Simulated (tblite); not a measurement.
# GFN1-xTB run of C2H8OSi2 (SMILES C=C[SiH2][SiH2]O)

What is the electronic atomisation energy of C2H8OSi2 at GFN1-xTB? 

The results are computed with tblite 0.8.0.

13 further runs of the same task are left out: 13 set aside as unsound or not needed.

## 1. The system as given

The species is C2H8OSi2 (13 atoms), meant as a singlet with charge 0. As SMILES, `C=C[SiH2][SiH2]O`. The shape is that of a PBE0-D4/def2-TZVP optimisation. This is one conformer, not always the lowest.

Bond lengths: C1–C2 1.331 Å, C2–Si3 1.866 Å, Si3–Si4 2.352 Å, Si4–O5 1.657 Å, C1–H6 1.086 Å, C1–H7 1.087 Å, C2–H8 1.090 Å, Si3–H9 1.490 Å, Si3–H10 1.490 Å, Si4–H11 1.494 Å, Si4–H12 1.485 Å, O5–H13 0.958 Å. Some angles: C1–C2–Si3 124.1°, C2–Si3–Si4 108.2°, Si3–Si4–O5 110.9°, C1–C2–H8 117.9°, Si3–C2–H8 118.0°, C2–C1–H6 121.8°, C2–C1–H7 122.1°, C2–Si3–H9 109.8°, C2–Si3–H10 109.0°, Si4–Si3–H9 110.6°.

## 2. Energy and forces at GFN1-xTB

File start.xyz:

```xyz
13

C     -2.302400    -0.579900     0.284500
C     -1.228200    -0.571100    -0.501200
Si     0.484400    -1.050800     0.062900
Si     1.765600     0.910900     0.271700
O      1.471200     1.946300    -0.987900
H     -2.251800    -0.907500     1.319100
H     -3.280800    -0.268100    -0.070700
H     -1.352700    -0.237500    -1.531200
H      1.101300    -1.977100    -0.927900
H      0.386200    -1.745000     1.378200
H      1.434800     1.553700     1.578900
H      3.226100     0.646100     0.233700
H      0.567000     2.245200    -1.095500
```

File calc.py:

```python
import json
import numpy as np
from tblite.interface import Calculator
from tblite.interface import symbols_to_numbers

symbols = list(map(str, np.loadtxt("start.xyz", skiprows=2, usecols=0, dtype=str, ndmin=1)))
numbers = np.array(symbols_to_numbers(symbols))
positions = np.loadtxt("start.xyz", skiprows=2, usecols=(1, 2, 3), ndmin=2) / 0.529177210903

xtb = Calculator("GFN1-xTB", numbers, positions, charge=0, uhf=0)
xtb.set("accuracy", 0.1)
xtb.add("spin-polarization", 1.0)
sp = xtb.singlepoint()

print(f"Total energy: {sp.get('energy') * 2625.4996:.8f} kJ/mol")
eps = np.atleast_2d(sp.get("orbital-energies")) * 27.211386
occ = np.atleast_2d(sp.get("orbital-occupations"))
filled = occ.sum(axis=0) if eps.shape[0] == 1 else occ[0]
homo = np.nonzero(filled > 0.5)[0].max()
print(f"HOMO {eps[0, homo]:.4f} eV")
if homo + 1 < eps.shape[1]:
    print(f"LUMO {eps[0, homo + 1]:.4f} eV, gap {eps[0, homo + 1] - eps[0, homo]:.4f} eV")
mu = sp.get("dipole") * 2.541746
print(f"|mu|: {np.linalg.norm(mu):.4f} D, components " + " ".join(f"{c:.4f}" for c in mu))
q = sp.get("charges")
g = sp.get("gradient")
print("atom     charge      dE/dx        dE/dy        dE/dz   (Eh/bohr)")
for i, s in enumerate(symbols):
    print(f"{s:<2}{i + 1:<3} {q[i]:9.4f} {g[i, 0]:12.7f} {g[i, 1]:12.7f} {g[i, 2]:12.7f}")
print(f"gradient norm {np.linalg.norm(g):.6f} Eh/bohr")
out = {k: np.asarray(sp.get(k)).tolist() for k in ("energy", "gradient", "charges", "dipole", "orbital-energies", "orbital-occupations")}
out.update(symbols=symbols, positions=(positions * 0.529177210903).tolist())
json.dump(out, open("results.json", "w"))
```

Run with:

```
$ python calc.py
```

The program printed:

```text
------------------------------------------------------------
  cycle        total energy    energy error   density error
------------------------------------------------------------
      1     -16.88791283569  -1.7064949E+01   3.7041917E-01
      2     -16.97675373276  -8.8840897E-02   2.0499524E-01
      3     -16.97885228928  -2.0985565E-03   4.5984021E-02
      4     -16.97937953469  -5.2724540E-04   5.7513113E-03
      5     -16.97943620291  -5.6668225E-05   1.8413438E-03
      6     -16.97944409963  -7.8967223E-06   4.1670818E-04
      7     -16.97944441927  -3.1963926E-07   1.3085348E-04
      8     -16.97944443677  -1.7496113E-08   2.5052402E-05
      9     -16.97944443840  -1.6286954E-09   7.0678955E-06
     10     -16.97944443846  -6.3540284E-11   4.1198763E-06
     11     -16.97944443859  -1.2434853E-10   4.1210344E-07
------------------------------------------------------------

 total:                                   0.080 sec
Total energy: -44579.52458173 kJ/mol
HOMO -10.8710 eV
LUMO -7.5797 eV, gap 3.2912 eV
|mu|: 2.9196 D, components -2.7455 0.9790 -0.1662
atom     charge      dE/dx        dE/dy        dE/dz   (Eh/bohr)
C 1     -0.0215    0.0099818   -0.0008662   -0.0033669
C 2     -0.1224   -0.0078192    0.0065980    0.0042515
Si3      0.1535   -0.0152961    0.0000484   -0.0053013
Si4      0.3091   -0.0067748    0.0022829    0.0007958
O 5     -0.5082    0.0068646    0.0093524   -0.0205400
H 6      0.0312    0.0019232   -0.0005888    0.0014289
H 7      0.0266    0.0001328   -0.0001635   -0.0024923
H 8      0.0405    0.0036302   -0.0019480    0.0023987
H 9     -0.0679    0.0072600   -0.0016650   -0.0065566
H 10    -0.0761    0.0016012    0.0001572    0.0098300
H 11    -0.0778   -0.0050505    0.0002490    0.0089568
H 12    -0.0596    0.0082100   -0.0067765    0.0001387
H 13     0.3725   -0.0046632   -0.0066799    0.0104566
gradient norm 0.041622 Eh/bohr
```

Run time: 0.9 s. Hardware: 1 thread of Intel Xeon at 2.50GHz (Skylake/Cascade Lake), shared host.

## 3. The C atom: the energy at GFN1-xTB

File run.py:

```python
"""GFN1-xTB single point with ASE"""
import json
import numpy as np
from ase import Atoms
from ase.units import Bohr
from tblite.ase import TBLite
from ase.units import Hartree
from ase.units import Debye

mol = Atoms(["C"], positions=Bohr * np.array([
    [0.000000, 0.000000, 0.000000],
]))
start = mol.get_positions()

mol.calc = TBLite(
    method="GFN1-xTB",
    charge=0,
    multiplicity=3,
    accuracy=0.1,
    spin_polarization=1.0,
)
print(f"Potential energy: {mol.get_potential_energy() / Hartree:.6f} Eh")
print(f"Dipole: {np.linalg.norm(mol.get_dipole_moment()) / Debye:.4f} D")
print("Charges:", np.round(mol.get_charges(), 4))
json.dump(dict(energy=mol.get_potential_energy(), forces=mol.get_forces().tolist(), dipole=mol.get_dipole_moment().tolist(), charges=mol.get_charges().tolist(),
               symbols=mol.get_chemical_symbols(), start=start.tolist(), final=mol.positions.tolist()), open("results.json", "w"))
```

Run the same way, it converges to -1.78467 Eh (log not shown).

## 4. The H atom: a single-point energy at GFN1-xTB

File xtb_job.py:

```python
import json
import numpy as np
from ase import Atoms
from ase.units import Bohr
from tblite.ase import TBLite
from ase.units import Debye

atoms = Atoms(["H"], positions=Bohr * np.array([
    [0.000000, 0.000000, 0.000000],
]))
start = atoms.get_positions()

atoms.calc = TBLite(
    method="GFN1-xTB",
    multiplicity=2,
    accuracy=0.1,
    spin_polarization=1.0,
)
print(f"E: {atoms.get_potential_energy():.6f} eV")
print(f"Dipole: {np.linalg.norm(atoms.get_dipole_moment()) / Debye:.4f} D")
print("Charges:", np.round(atoms.get_charges(), 4))
json.dump(dict(energy=atoms.get_potential_energy(), forces=atoms.get_forces().tolist(), dipole=atoms.get_dipole_moment().tolist(), charges=atoms.get_charges().tolist(),
               symbols=atoms.get_chemical_symbols(), start=start.tolist(), final=atoms.positions.tolist()), open("results.json", "w"))
```

Run with:

```
$ python xtb_job.py
```

The program printed:

```text
------------------------------------------------------------
  cycle        total energy    energy error   density error
------------------------------------------------------------
      1    -0.4372419744618  -4.3724197E-01   5.0000000E-01
      2    -0.4372419744618   0.0000000E+00   3.0000000E-01
      3    -0.4372419744618   0.0000000E+00   1.7998200E-05
      4    -0.4372419744618   0.0000000E+00   1.4044321E-14
------------------------------------------------------------

 total:                                   0.001 sec
E: -11.897960 eV
Dipole: 0.0000 D
Charges: [0.]
```

Wall time 0.68 s (1 thread of Intel Xeon at 2.50GHz (Skylake/Cascade Lake), shared host).

## 5. The O atom: the energy at GFN1-xTB

File molecule.xyz:

```xyz
1
start geometry
O      0.000000     0.000000     0.000000
```

File calc.py:

```python
"""GFN1-xTB single point"""
import json
import numpy as np
from tblite.interface import Calculator
from tblite.interface import symbols_to_numbers

symbols = list(map(str, np.loadtxt("molecule.xyz", skiprows=2, usecols=0, dtype=str, ndmin=1)))
numbers = np.array(symbols_to_numbers(symbols))
positions = np.loadtxt("molecule.xyz", skiprows=2, usecols=(1, 2, 3), ndmin=2) / 0.5291772

calc = Calculator("GFN1-xTB", numbers, positions, charge=0, uhf=2)
calc.set("verbosity", 0)
calc.set("accuracy", 0.1)
calc.add("spin-polarization", 1.0)
wfn = calc.singlepoint()

print(f"total energy: {wfn.get('energy') * 627.5095:.8f} kcal/mol")
eps = np.atleast_2d(wfn.get("orbital-energies")) * 27.211386
occ = np.atleast_2d(wfn.get("orbital-occupations"))
filled = occ.sum(axis=0) if eps.shape[0] == 1 else occ[0]
homo = np.nonzero(filled > 0.5)[0].max()
print(f"HOMO {eps[0, homo]:.4f} eV")
if homo + 1 < eps.shape[1]:
    print(f"LUMO {eps[0, homo + 1]:.4f} eV, gap {eps[0, homo + 1] - eps[0, homo]:.4f} eV")
mu = wfn.get("dipole") * 2.541746
print(f"|mu|: {np.linalg.norm(mu):.4f} D, components " + " ".join(f"{c:.4f}" for c in mu))
q = wfn.get("charges")
print("Charges:", " ".join(f"{s}{i + 1}={c:+.4f}" for i, (s, c) in enumerate(zip(symbols, q))))
out = {k: np.asarray(wfn.get(k)).tolist() for k in ("energy", "gradient", "charges", "dipole", "orbital-energies", "orbital-occupations")}
out.update(symbols=symbols, positions=(positions * 0.529177210903).tolist())
json.dump(out, open("results.json", "w"))
```

Run the same way, it converges to -4.40654 Eh (log not shown).

## 6. The Si atom: the energy at GFN1-xTB

File run.py:

```python
# GFN1-xTB single point
import json
import numpy as np
from tblite.interface import Calculator

symbols = ["Si"]
numbers = np.array([14])
positions = np.array([  # bohr
    [0.000000, 0.000000, 0.000000],
])

calc = Calculator("GFN1-xTB", numbers, positions, charge=0, uhf=2)
calc.set("verbosity", 0)
calc.set("accuracy", 0.1)
calc.add("spin-polarization", 1.0)
wfn = calc.singlepoint()

print(f"E(total): {wfn.get('energy'):.8f} Eh")
eps = np.atleast_2d(wfn.get("orbital-energies")) * 27.211386
occ = np.atleast_2d(wfn.get("orbital-occupations"))
filled = occ.sum(axis=0) if eps.shape[0] == 1 else occ[0]
homo = np.nonzero(filled > 0.5)[0].max()
print(f"HOMO {eps[0, homo]:.4f} eV")
if homo + 1 < eps.shape[1]:
    print(f"LUMO {eps[0, homo + 1]:.4f} eV, gap {eps[0, homo + 1] - eps[0, homo]:.4f} eV")
mu = wfn.get("dipole") * 2.541746
print(f"|mu|: {np.linalg.norm(mu):.4f} D, components " + " ".join(f"{c:.4f}" for c in mu))
q = wfn.get("charges")
print("Charges:", " ".join(f"{s}{i + 1}={c:+.4f}" for i, (s, c) in enumerate(zip(symbols, q))))
out = {k: np.asarray(wfn.get(k)).tolist() for k in ("energy", "gradient", "charges", "dipole", "orbital-energies", "orbital-occupations")}
out.update(symbols=symbols, positions=(positions * 0.529177210903).tolist())
json.dump(out, open("results.json", "w"))
```

Run the same way, it converges to -1.65220 Eh (log not shown).

## 7. Outcome

At GFN1-xTB:

```
                                      quantity         value
                        molecule: total energy  -16.97944 Eh
                       molecule: dipole moment        2.92 D
                         molecule: HOMO energy     -10.87 eV
                         molecule: LUMO energy      -7.58 eV
                       molecule: HOMO–LUMO gap       3.29 eV
            molecule: largest force on an atom    1.213 eV/Å
                          C atom: total energy   -1.78467 Eh
                         C atom: dipole moment        0.00 D
              C atom: largest force on an atom    0.000 eV/Å
                          H atom: total energy   -0.43724 Eh
                         H atom: dipole moment        0.00 D
              H atom: largest force on an atom    0.000 eV/Å
                          O atom: total energy   -4.40654 Eh
                         O atom: dipole moment        0.00 D
 O atom: HOMO energy (as the program lists it)     -19.40 eV
              O atom: largest force on an atom    0.000 eV/Å
                         Si atom: total energy   -1.65220 Eh
                        Si atom: dipole moment        0.00 D
Si atom: HOMO energy (as the program lists it)      -8.34 eV
Si atom: LUMO energy (as the program lists it)      -3.14 eV
             Si atom: largest force on an atom    0.000 eV/Å
                 electronic atomisation energy     59.898 eV
```

In words: Taking the molecule apart into free atoms costs 59.90 eV (1381 kcal/mol), before zero-point energy and without spin-orbit coupling. The largest force (molecule) is 1.21 eV/Å: the shape isn't a stationary point for this species at this level. Tight-binding and semi-empirical models aren't fitted to free atoms, so this value can be far from the true one. Mulliken charges (molecule) run from -0.51 on O5 to +0.37 on H13.
